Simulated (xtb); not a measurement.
# CH7GaN2 (SMILES [H]/N=[CH]\[GaH2-][NH3+]): GFN1-xTB

What is the energy change on altering one bond length of CH7GaN2 at GFN1-xTB? 

Program for the calculation: xtb 6.7.1.

15 further runs of the same task are left out: 15 set aside as unsound or not needed.

### 1 Starting point

The species is CH7GaN2 (11 atoms), meant as a singlet with charge 0. SMILES: `[H]/N=[CH]\[GaH2-][NH3+]`. The shape comes from GFN2-xTB, which is rough for such elements, and wasn't checked as a minimum. This is one conformer, not always the lowest.

Bond lengths: N1–C2 1.268 Å, C2–Ga3 2.033 Å, Ga3–N4 2.192 Å, N1–H5 1.029 Å, C2–H6 1.099 Å, Ga3–H7 1.568 Å, Ga3–H8 1.566 Å, N4–H9 1.019 Å, N4–H10 1.020 Å, N4–H11 1.019 Å. Some angles: N1–C2–Ga3 123.4°, C2–Ga3–N4 102.2°, N1–C2–H6 113.1°, Ga3–C2–H6 123.5°, C2–N1–H5 113.4°, C2–Ga3–H7 114.2°, C2–Ga3–H8 122.0°, N4–Ga3–H7 95.1°, N4–Ga3–H8 95.3°, Ga3–N4–H9 112.2°.

### 2 Energy and gradient at GFN1-xTB

Contents of struc.xyz:

```xyz
11

N      0.001710     2.500560    -0.046730
C     -0.362070     1.526530     0.678880
Ga     0.620310    -0.252820     0.737680
N     -0.437750    -1.414910    -0.790900
H      0.872620     2.320540    -0.565240
H     -1.282880     1.729820     1.243090
H      1.995920    -0.253080    -0.015780
H      0.393850    -1.289100     1.890340
H     -0.432160    -0.952910    -1.699550
H      0.037570    -2.311180    -0.893120
H     -1.407110    -1.603450    -0.538650
```

Run with:

```console
$ xtb struc.xyz --grad --json --gfn1 > xtb.out 2> xtb.err
```

The log of the run:

```text
* xtb version 6.7.1
[...]
[WARNING] Please study the warnings concerning your input carefully
-1- prog_main_parseArguments: The use of '--gfn1' is discouraged, please use '--gfn 1' next time
########################################################################
[...]
          :  # basis functions                  36          :
[...]
          :  # electrons                        24          :
[...]
          :  Hamiltonian                  GFN1-xTB          :
[...]
          :  net charge                          0          :
          :  unpaired electrons                  0          :
[...]
   *** convergence criteria satisfied after 10 iterations ***
[...]
         ::                     SUMMARY                     ::
         :::::::::::::::::::::::::::::::::::::::::::::::::::::
         :: total energy             -13.590301649010 Eh    ::
         :: gradient norm              0.029720654837 Eh/a0 ::
         :: HOMO-LUMO gap              3.218014780257 eV    ::
         ::.................................................::
         :: SCC energy               -13.727978038439 Eh    ::
         :: -> electrostatic           0.036409511792 Eh    ::
         :: repulsion energy           0.140794365236 Eh    ::
         :: dispersion energy         -0.003117975808 Eh    ::
         :: halogen bond corr.         0.000000000000 Eh    ::
         :: add. restraining           0.000000000000 Eh    ::
         :: total charge               0.000000000000 e     ::
         :::::::::::::::::::::::::::::::::::::::::::::::::::::
[...]
        12        2.0000           -0.3672617              -9.9937 (HOMO)
        13                         -0.2490019              -6.7757 (LUMO)
[...]
     #   Z sym  total        # sym  WBO       # sym  WBO       # sym  WBO
 ---------------------------------------------------------------------------
     1   7 N    3.046 --     2 C    1.930     5 H    0.961     3 Ga   0.110
     2   6 C    3.865 --     1 N    1.930     6 H    0.959     3 Ga   0.865
     3  31 Ga   3.127 --     7 H    0.870     8 H    0.867     2 C    0.865
                             4 N    0.366     1 N    0.110
     4   7 N    3.237 --    11 H    0.946     9 H    0.945    10 H    0.944
                             3 Ga   0.366
     5   1 H    0.995 --     1 N    0.961
     6   1 H    1.029 --     2 C    0.959
     7   1 H    0.977 --     3 Ga   0.870
     8   1 H    0.980 --     3 Ga   0.867
     9   1 H    0.956 --     4 N    0.945
    10   1 H    0.958 --     4 N    0.944
    11   1 H    0.957 --     4 N    0.946
[...]
          | TOTAL ENERGY              -13.590301649010 Eh   |
          | GRADIENT NORM               0.029720654837 Eh/α |
          | HOMO-LUMO GAP               3.218014780257 eV   |
           -------------------------------------------------
[...]
```

Standard error:

```text
normal termination of xtb
```

Wall time 0.034 s (1 thread of Intel Xeon Platinum 8375C at 2.90GHz (Ice Lake), shared host).

### 3 The distorted shape, same level

Contents of xtb.inp:

```
$chrg 0
$spin 0
$end
```

Contents of coord:

```
$coord
     -0.386687097978      4.725447257513      0.125262385897  n
     -1.074131667594      2.884797320344      1.496466559187  c
      0.782297482716     -0.477686859509      1.607582455315  ga
     -1.217146140706     -2.673718691675     -1.281015104266  n
      1.259094281220      4.385258760558     -0.854579506983  h
     -2.814210380411      3.268959744219      2.562668935962  h
      3.771742166663     -0.478251887620     -0.029819878247  h
      0.354350104533     -2.435972247936      3.785794170126  h
     -1.206582571669     -1.800665222098     -2.998114747407  h
     -0.318921519149     -4.367423525394     -1.474182908725  h
     -3.048971056873     -3.030007655212     -0.804331689329  h
$end
```

Run with:

```console
$ xtb coord -I xtb.inp --gfn 1 --grad > xtb.out
```

The log of the run:

```text
* xtb version 6.7.1
[...]
          :  # basis functions                  36          :
[...]
          :  # electrons                        24          :
[...]
          :  Hamiltonian                  GFN1-xTB          :
[...]
          :  net charge                          0          :
          :  unpaired electrons                  0          :
[...]
   *** convergence criteria satisfied after 9 iterations ***
[...]
         ::                     SUMMARY                     ::
         :::::::::::::::::::::::::::::::::::::::::::::::::::::
         :: total energy             -13.581580662241 Eh    ::
         :: gradient norm              0.051800577998 Eh/a0 ::
         :: HOMO-LUMO gap              3.228973599804 eV    ::
         ::.................................................::
         :: SCC energy               -13.714706773483 Eh    ::
         :: -> electrostatic           0.036753754291 Eh    ::
         :: repulsion energy           0.136245772033 Eh    ::
         :: dispersion energy         -0.003119660791 Eh    ::
         :: halogen bond corr.         0.000000000000 Eh    ::
         :: add. restraining           0.000000000000 Eh    ::
         :: total charge              -0.000000000000 e     ::
         :::::::::::::::::::::::::::::::::::::::::::::::::::::
[...]
        12        2.0000           -0.3718392             -10.1183 (HOMO)
        13                         -0.2531766              -6.8893 (LUMO)
[...]
     #   Z sym  total        # sym  WBO       # sym  WBO       # sym  WBO
 ---------------------------------------------------------------------------
     1   7 n    3.051 --     2 c    1.936     5 h    0.959     3 ga   0.109
     2   6 c    3.874 --     1 n    1.936     6 h    0.956     3 ga   0.854
     3  31 ga   3.084 --     8 h    0.856     2 c    0.854     7 h    0.847
                             4 n    0.366     1 n    0.109
     4   7 n    3.240 --    11 h    0.946     9 h    0.944    10 h    0.944
                             3 ga   0.366
     5   1 h    0.995 --     1 n    0.959
     6   1 h    1.028 --     2 c    0.956
     7   1 h    0.966 --     3 ga   0.847
     8   1 h    0.984 --     3 ga   0.856
     9   1 h    0.957 --     4 n    0.944
    10   1 h    0.959 --     4 n    0.944
    11   1 h    0.956 --     4 n    0.946
[...]
          | TOTAL ENERGY              -13.581580662241 Eh   |
          | GRADIENT NORM               0.051800577998 Eh/α |
          | HOMO-LUMO GAP               3.228973599804 eV   |
           -------------------------------------------------
[...]
```

Standard error:

```text
normal termination of xtb
```

It took 0.034 s on 1 thread of Intel Xeon Platinum 8375C at 2.90GHz (Ice Lake), shared host.

### 4 Results

Level: GFN1-xTB.

| quantity | value |
| --- | --- |
| first shape: total energy | -13.59030 Eh |
| first shape: dipole moment | 6.47 D |
| first shape: HOMO energy | -9.99 eV |
| first shape: LUMO energy | -6.78 eV |
| first shape: HOMO–LUMO gap | 3.22 eV |
| first shape: dispersion energy | -8.19 kJ/mol |
| first shape: largest force on an atom | 0.863 eV/Å |
| distorted shape: total energy | -13.58158 Eh |
| distorted shape: dipole moment | 6.46 D |
| distorted shape: HOMO energy | -10.12 eV |
| distorted shape: LUMO energy | -6.89 eV |
| distorted shape: HOMO–LUMO gap | 3.23 eV |
| distorted shape: dispersion energy | -8.19 kJ/mol |
| distorted shape: largest force on an atom | 1.731 eV/Å |
| energy change with the Ga3–H7 bond stretched from 1.568 to 1.804 Å | 0.237 eV |

In words: With the Ga3–H7 bond stretched from 1.568 to 1.804 Å the energy rises by 0.24 eV (22.9 kJ/mol). The first shape isn't relaxed at this level, so the change isn't measured from a minimum. The largest force (first shape) is 0.86 eV/Å: the shape isn't a stationary point for this species at this level. Mulliken charges (first shape) run from -0.43 on N4 to +0.24 on Ga3.
